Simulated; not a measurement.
**TlAt (CsCl type): response to moved atoms and strain**

How does TlAt (CsCl type) push back when it is distorted? Each run changes the relaxed cell in one way. This structure was made by substitution into a known type, so it needn't be the compound's stable form.

Program: an electronic-structure code. Level of theory: DFT r²SCAN, scalar-relativistic, plane waves, PAW. These are calculated values, not measurements.

1 further run of the same task is left out (it didn't finish).

### 1 The starting structure

The structure is cubic, space group Pm-3m (No. 221). The conventional cell has a = 4.328 Å, b = 4.328 Å, c = 4.328 Å, α = 90.00°, β = 90.00°, γ = 90.00°. Tl (site symmetry m-3m) is surrounded by 8 At at 3.75 Å. Around At (site symmetry m-3m) lie 8 Tl at 3.75 Å.

As a file:

```xyz
2
Lattice="4.3277 0.0000 0.0000 0.0000 4.3277 0.0000 0.0000 0.0000 4.3277" Properties=species:S:1:pos:R:3 pbc="T T T"
Tl    0.0000    0.0000    0.0000
At    2.1639    2.1639    2.1639
```

This cell comes from an earlier session at r²SCAN: 40.527 Å³/atom at 0.01 GPa, on a 6×6×6 mesh.

The changes: atom 2 (At) moved 0.2 Å along z; strain e4 = +0.03, atoms carried along; all atoms moved at random (σ = 0.06 Å), cell strained at random (1 %).

### 2 Atom 2 (At) moved 0.2 Å along z

Contents of input.yaml:

```yaml
crystal:
  lattice:
    - [4.3277001797, 0.0, 0.0]
    - [0.0, 4.3277001797, 0.0]
    - [0.0, 0.0, 4.3277001797]
  atoms:
    - { symbol: Tl, position: [0.0, 0.0, 0.0] }
    - { symbol: At, position: [0.5, 0.5, 0.5462139223] }
basis:
  ecutwfc: 600
  ecutrho_ratio: 5
kpoints:
  mp_grid: { grid: [6, 6, 6] }
hamiltonian:
  xc: r2scan
scf:
  occupations: { method: gaussian, width: 0.05 }
output:
  forces: true
  stress: true
  eigenvalues: true
  write_density: true
  write_potential: true
  elf: true
  volumetric_format: npy
```

Started as:

```sh
$ dft run input.yaml --threads 2 --pin off --max-ram 3072MiB --backend cpu --events-out ev --progress --plain --runs-dir out
```

Standard output, shortened:

```text
Warning: basis.ecutwfc = 600 eV is below the records' recommended 620 eV, and the density's cutoff is lower with it unless basis.ecutrho_ratio is high enough to keep the records' density cutoff: compare with a run at a higher cutoff
Warning: RAYON_NUM_THREADS=2 ignored (pool sized by the plan → 2); use --threads N
[...]
Pseudopotentials: kind: paw
Pseudopotential: Tl, paw, valence charge 13, recommended cutoff 500 eV (meta_gga), Tl.paw
Pseudopotential: At, paw, valence charge 25, recommended cutoff 620 eV (normal), At.paw
Functional definition: r2SCAN
[...]
Crystal: 2 atoms, lattice volume = 81.053 Å³
Basis set: ecut = 600 eV, 2721 PW (Γ), exchange–correlation on 160×160×160 points (64 copies of the dense FFT grid, shifted against one another)
Bands: 23, of which v1, the nominal top of the filled ones, is band 19 counted from 1 (18 counted from 0)
Symmetry: 8 space group operations
Space group: P4mm (ITA 99), of the structure as read, at distance tolerance 4.3e-5 Å
k-points: 40 of 216 (time reversal used)
[...]
SCF iter   1: F=—  HF=-29226.385520 eV  |F-HF|=—  |Δ(HF+E_count)|=         —  Δρ=2.72e-2  dr2=8.90e-1  dr2_τ=3.47e-2  ethr=2.34e-3  ⟨swp⟩=1.0  Hψ=5457  notcnv=0
[...]
SCF iter   7: F=-29226.063612 eV  HF=-29226.063612 eV  |F-HF|=4.20e-8  |Δ(HF+E_count)|=   4.64e-7  Δρ=7.88e-6  dr2=4.82e-8  dr2_τ=4.64e-9  ethr=2.63e-10  ⟨swp⟩=12.0  Hψ=7271  notcnv=0
[...]
SCF converged after 7 iterations
Free energy (F): -29226.063612 eV
[...]
E sigma→0 (E₀):  -29226.063612 eV
Fermi energy:    7.635928 eV
[...]
--- Forces (eV/Å), atoms counted from 1 ---
  atom   1  Tl     0.00000000     0.00000000     0.03931498
  atom   2  At     0.00000000     0.00000000    -0.03937870
[...]
--- Stress (GPa, compression-positive) ---
        0.128707       0.000000      -0.000000
        0.000000       0.128707       0.000000
       -0.000000       0.000000       0.178316
  P = ⅓ Tr σ = 0.1452 GPa (1.452 kbar)
--- Band table (eV; the first three rows and the last of 40) ---
  k-point 0: bands = ["-176.5336", "-106.1883", "-106.1883", "-106.1859", "-27.4554", "-27.4553", "-27.4528", "-27.4528", "-27.4523", "-7.4095", "-4.2040", "-4.1998", "-4.1204", "-4.1204", "-4.1172", "1.8117", "5.8055", "5.8055", "5.8620", "12.2929", "12.7665", "13.1499", "13.1499"]
[...]
```

Wall time 13 s (2 threads of Intel Xeon Platinum 8259CL at 2.50GHz (Skylake/Cascade Lake), shared host); peak memory 0.69 GiB.

Read off: volume 40.527 Å³/atom, pressure 0.15 GPa, mesh gap 1.77 eV.

Forces on the atoms, as numbers:

```
atom  x (eV/Å)  y (eV/Å)  z (eV/Å)
 Tl1     0.000     0.000     0.039
 At2     0.000     0.000    -0.039
```

Density in a lattice plane of the grid's cell (edges 4.33 and 4.33 Å, at 0.000 of the third edge), which holds Tl.

Values in e/Å³, 12 rows by 12 columns:
```
5.71 3.90 1.51 0.40 0.10 0.04 0.02 0.04 0.10 0.40 1.51 3.90
2.09 1.51 0.65 0.21 0.07 0.04 0.03 0.04 0.07 0.21 0.65 1.51
0.51 0.40 0.21 0.09 0.05 0.04 0.03 0.04 0.05 0.09 0.21 0.40
0.12 0.10 0.07 0.05 0.04 0.04 0.04 0.04 0.04 0.05 0.07 0.10
0.04 0.03 0.03 0.03 0.04 0.04 0.05 0.04 0.04 0.03 0.03 0.03
0.02 0.02 0.02 0.03 0.03 0.04 0.05 0.04 0.03 0.03 0.02 0.02
0.04 0.04 0.03 0.03 0.03 0.03 0.04 0.03 0.03 0.03 0.03 0.04
0.12 0.10 0.07 0.04 0.03 0.03 0.03 0.03 0.03 0.04 0.07 0.10
0.52 0.40 0.21 0.09 0.04 0.03 0.02 0.03 0.04 0.09 0.21 0.40
2.09 1.51 0.66 0.21 0.07 0.03 0.02 0.03 0.07 0.21 0.66 1.51
5.69 3.89 1.51 0.40 0.10 0.03 0.02 0.03 0.10 0.40 1.51 3.89
9.08 5.70 2.09 0.52 0.12 0.04 0.02 0.04 0.12 0.52 2.09 5.70
```
Columns run along the first of these edges and rows up along the second, over one cell in 12 and 12 even steps from the bottom left corner. Atoms in the plane (fractional): Tl at (0.00, 0.00).

ELF in the same plane.

Values, 12 rows by 12 columns:
```
0.03 0.15 0.41 0.37 0.23 0.05 0.02 0.05 0.23 0.37 0.41 0.15
0.35 0.41 0.40 0.30 0.13 0.04 0.03 0.04 0.13 0.30 0.40 0.41
0.40 0.37 0.30 0.17 0.06 0.04 0.04 0.04 0.06 0.17 0.30 0.37
0.27 0.23 0.14 0.06 0.04 0.05 0.05 0.05 0.04 0.06 0.14 0.23
0.06 0.05 0.04 0.04 0.04 0.05 0.05 0.05 0.04 0.04 0.04 0.05
0.02 0.02 0.02 0.03 0.04 0.05 0.05 0.05 0.04 0.03 0.02 0.02
0.08 0.07 0.04 0.03 0.04 0.04 0.04 0.04 0.04 0.03 0.04 0.07
0.32 0.28 0.18 0.07 0.04 0.03 0.03 0.03 0.04 0.07 0.18 0.28
0.41 0.39 0.34 0.22 0.07 0.03 0.02 0.03 0.07 0.22 0.34 0.39
0.35 0.41 0.42 0.34 0.18 0.04 0.02 0.04 0.18 0.34 0.42 0.41
0.03 0.15 0.41 0.39 0.27 0.06 0.01 0.06 0.27 0.39 0.41 0.15
0.14 0.03 0.35 0.40 0.29 0.07 0.02 0.07 0.29 0.40 0.35 0.03
```
Columns run along the first of these edges and rows up along the second, over one cell in 12 and 12 even steps from the bottom left corner. Atoms in the plane (fractional): Tl at (0.00, 0.00).

Both are smooth fields of the valence electrons: close to the nuclei they are not physical.

Maxima of ELF outside the ion cores: 0.69 beside At, off the lines to its neighbours, 1.4 Å from At; 0.49 in the shell around At, 0.6 Å from At.

ELF in the plane through atom 1 (Tl) and two of its nearest At neighbours, 7.2 Å on a side, that atom in the middle and its first bond to the right.

Ten even steps from '0' (0.01) to '9' (0.67):
```
6510015531597651156797114
5520026521598563366797113
5664466421499756656995102
3455554310269998889962000
0123332000013688987310011
4210000000111112221013688
9985200013444432100258999
7899610145665654311599666
6579830246510256412797664
4669941256301036422896630
5669941256520156412797664
6689830135666665311699756
8998410013455543100369999
9863000111111210000012467
3200136776420000001222111
0002689999985200134555432
1027997656899510256644554
3139966667589711356200255
3149866425679821355100155
```
Atoms in the plane (Å from the middle): At (1.1, 3.5), Tl (2.6, -3.5), Tl (0.0, 0.0), Tl (-2.6, 3.5).

### 3 Strain e4 = +0.03, atoms carried along

Contents of input.yaml:

```yaml
crystal:
  lattice:
    - [4.3277001797, 0.0, 0.0]
    - [0.0, 4.3277001797, 0.0649155027]
    - [0.0, 0.0649155027, 4.3277001797]
  atoms:
    - { symbol: Tl, position: [0.0, 0.0, 0.0] }
    - { symbol: At, position: [0.5, 0.5, 0.5] }
basis:
  ecutwfc: 600
  ecutrho_ratio: 5
kpoints:
  mp_grid: { grid: [6, 6, 6] }
hamiltonian:
  xc: r2scan
scf:
  occupations: { method: gaussian, width: 0.05 }
output:
  forces: true
  stress: true
  eigenvalues: true
```

Started as:

```sh
$ dft run input.yaml --threads 2 --pin off --max-ram 3072MiB --backend cpu --events-out ev --progress --plain --runs-dir out
```

Standard output, shortened:

```text
Warning: basis.ecutwfc = 600 eV is below the records' recommended 620 eV, and the density's cutoff is lower with it unless basis.ecutrho_ratio is high enough to keep the records' density cutoff: compare with a run at a higher cutoff
Warning: RAYON_NUM_THREADS=2 ignored (pool sized by the plan → 2); use --threads N
[...]
[... 4 set-up lines as earlier in the session ...]
[...]
Crystal: 2 atoms, lattice volume = 81.035 Å³
Basis set: ecut = 600 eV, 2705 PW (Γ), exchange–correlation on 160×160×160 points (64 copies of the dense FFT grid, shifted against one another)
Bands: 23, of which v1, the nominal top of the filled ones, is band 19 counted from 1 (18 counted from 0)
[... 1 set-up line as earlier in the session ...]
Space group: Cmmm (ITA 65), of the structure as read, at distance tolerance 4.3e-5 Å
k-points: 52 of 216
[...]
SCF iter   1: F=—  HF=-29226.382158 eV  |F-HF|=—  |Δ(HF+E_count)|=         —  Δρ=2.71e-2  dr2=8.73e-1  dr2_τ=3.44e-2  ethr=2.30e-3  ⟨swp⟩=1.0  Hψ=7010  notcnv=0
[...]
SCF iter   7: F=-29226.065618 eV  HF=-29226.065618 eV  |F-HF|=4.39e-8  |Δ(HF+E_count)|=   4.73e-7  Δρ=7.97e-6  dr2=4.98e-8  dr2_τ=4.71e-9  ethr=2.63e-10  ⟨swp⟩=6.9  Hψ=5251  notcnv=0
[...]
SCF converged after 7 iterations
Free energy (F): -29226.065618 eV
[...]
E sigma→0 (E₀):  -29226.065618 eV
Fermi energy:    7.618787 eV
[...]
--- Forces (eV/Å), atoms counted from 1 ---
  atom   1  Tl    -0.00000000     0.00000000     0.00000000
  atom   2  At     0.00000000    -0.00000000    -0.00000000
[...]
--- Stress (GPa, compression-positive) ---
        0.035117       0.000000       0.000000
        0.000000       0.024766      -0.179742
        0.000000      -0.179742       0.024766
  P = ⅓ Tr σ = 0.0282 GPa (0.282 kbar)
--- Band table (eV; the first three rows and the last of 52) ---
  k-point 0: bands = ["-176.5165", "-106.1724", "-106.1703", "-106.1681", "-27.4385", "-27.4385", "-27.4363", "-27.4338", "-27.4337", "-7.3874", "-4.2132", "-4.2131", "-4.1318", "-4.1297", "-4.1278", "1.8076", "5.7582", "5.8318", "5.9105", "12.7769", "12.7822", "12.9875", "13.1298"]
[...]
```

Wall time 8.5 s (2 threads of Intel Xeon Platinum 8259CL at 2.50GHz (Skylake/Cascade Lake), shared host); peak memory 0.79 GiB.

In short: volume 40.518 Å³/atom, pressure 0.03 GPa, mesh gap 1.68 eV.

### 4 All atoms moved at random (σ = 0.06 Å), cell strained at random (1 %)

Contents of input.yaml:

```yaml
crystal:
  lattice:
    - [4.432369368, -0.0574103829, 0.0382132408]
    - [-0.0574103829, 4.2606339255, -0.0083499604]
    - [0.0382132408, -0.0083499604, 4.2654107785]
  atoms:
    - { symbol: Tl, position: [0.0016528844, 0.006578647, 0.0023885122] }
    - { symbol: At, position: [0.4983471156, 0.493421353, 0.4976114878] }
basis:
  ecutwfc: 600
  ecutrho_ratio: 5
kpoints:
  mp_grid: { grid: [6, 6, 6] }
hamiltonian:
  xc: r2scan
scf:
  occupations: { method: gaussian, width: 0.05 }
output:
  forces: true
  stress: true
  eigenvalues: true
```

Started as:

```sh
$ dft run input.yaml --threads 2 --pin off --max-ram 3072MiB --backend cpu --events-out ev --progress --plain --runs-dir out
```

Standard output, shortened:

```text
Warning: basis.ecutwfc = 600 eV is below the records' recommended 620 eV, and the density's cutoff is lower with it unless basis.ecutrho_ratio is high enough to keep the records' density cutoff: compare with a run at a higher cutoff
Warning: RAYON_NUM_THREADS=2 ignored (pool sized by the plan → 2); use --threads N
[...]
[... 4 set-up lines as earlier in the session ...]
[...]
Crystal: 2 atoms, lattice volume = 80.530 Å³
Basis set: ecut = 600 eV, 2683 PW (Γ), exchange–correlation on 160×160×160 points (64 copies of the dense FFT grid, shifted against one another)
Bands: 23, of which v1, the nominal top of the filled ones, is band 19 counted from 1 (18 counted from 0)
Symmetry: 1 space group operations
Space group: P1 (ITA 1), of the structure as read, at distance tolerance 4.3e-5 Å
k-points: 112 of 216 (time reversal used)
[...]
SCF iter   1: F=—  HF=-29226.376840 eV  |F-HF|=—  |Δ(HF+E_count)|=         —  Δρ=2.72e-2  dr2=8.76e-1  dr2_τ=3.45e-2  ethr=2.31e-3  ⟨swp⟩=1.0  Hψ=15055  notcnv=0
[...]
SCF iter   7: F=-29226.058495 eV  HF=-29226.058495 eV  |F-HF|=4.16e-8  |Δ(HF+E_count)|=   4.59e-7  Δρ=7.90e-6  dr2=4.83e-8  dr2_τ=4.48e-9  ethr=2.63e-10  ⟨swp⟩=7.0  Hψ=11590  notcnv=0
[...]
SCF converged after 7 iterations
Free energy (F): -29226.058495 eV
[...]
E sigma→0 (E₀):  -29226.058495 eV
Fermi energy:    7.689922 eV
[...]
--- Forces (eV/Å), atoms counted from 1 ---
  atom   1  Tl    -0.00451423    -0.01159518    -0.00334475
  atom   2  At     0.00452951     0.01161533     0.00334926
[...]
--- Stress (GPa, compression-positive) ---
       -0.463501       0.173476      -0.109136
        0.173476       0.506115      -0.002455
       -0.109136      -0.002455       0.478069
  P = ⅓ Tr σ = 0.1736 GPa (1.736 kbar)
--- Band table (eV; the first three rows and the last of 112) ---
  k-point 0: bands = ["-176.4440", "-106.1050", "-106.0950", "-106.0937", "-27.3706", "-27.3682", "-27.3669", "-27.3586", "-27.3573", "-7.3280", "-4.1458", "-4.1230", "-4.0516", "-4.0474", "-4.0464", "1.8776", "5.6537", "6.0167", "6.0561", "12.7088", "12.9114", "13.0690", "13.3191"]
[...]
```

Run time: 26 s. Hardware: 2 threads of Intel Xeon Platinum 8259CL at 2.50GHz (Skylake/Cascade Lake), shared host; peak memory 0.78 GiB.

This gives: volume 40.265 Å³/atom, pressure 0.17 GPa, gap on the mesh 1.63 eV.

### 5 The distortions side by side

| change | change of free energy (meV/atom) | largest force (eV/Å) | largest change of stress (GPa) |
| --- | --- | --- | --- |
| atom 2 (At) moved 0.2 Å along z | 1.68 | 0.039 | 0.17 |
| strain e4 = +0.03, atoms carried along | 0.68 | 0.000 | 0.18 |
| all atoms moved at random (σ = 0.06 Å), cell strained at random (1 %) | 4.24 | 0.013 | 0.50 |

Moving atom 2 by 0.20 Å meets a restoring force of 0.039 eV/Å along the move, a force constant of about 0.2 eV/Å². The strain e4 = +0.03 changes that stress component by -0.18 GPa (compression positive), a ratio of 6 GPa; that is a secant over a finite strain with the atoms carried along, not the elastic constant. No change lowers the energy by more than 0.5 meV/atom; other distortions weren't tried. Spin–orbit coupling is left out, though the cell holds At; in elements this heavy it can shift levels and gaps by tenths of an eV.

These are semilocal Kohn-Sham gaps, which aren't the measured quantity. Such gaps usually fall short of the measured ones; spin-orbit coupling, left out here, narrows gaps with At, Tl, so the two errors partly cancel.
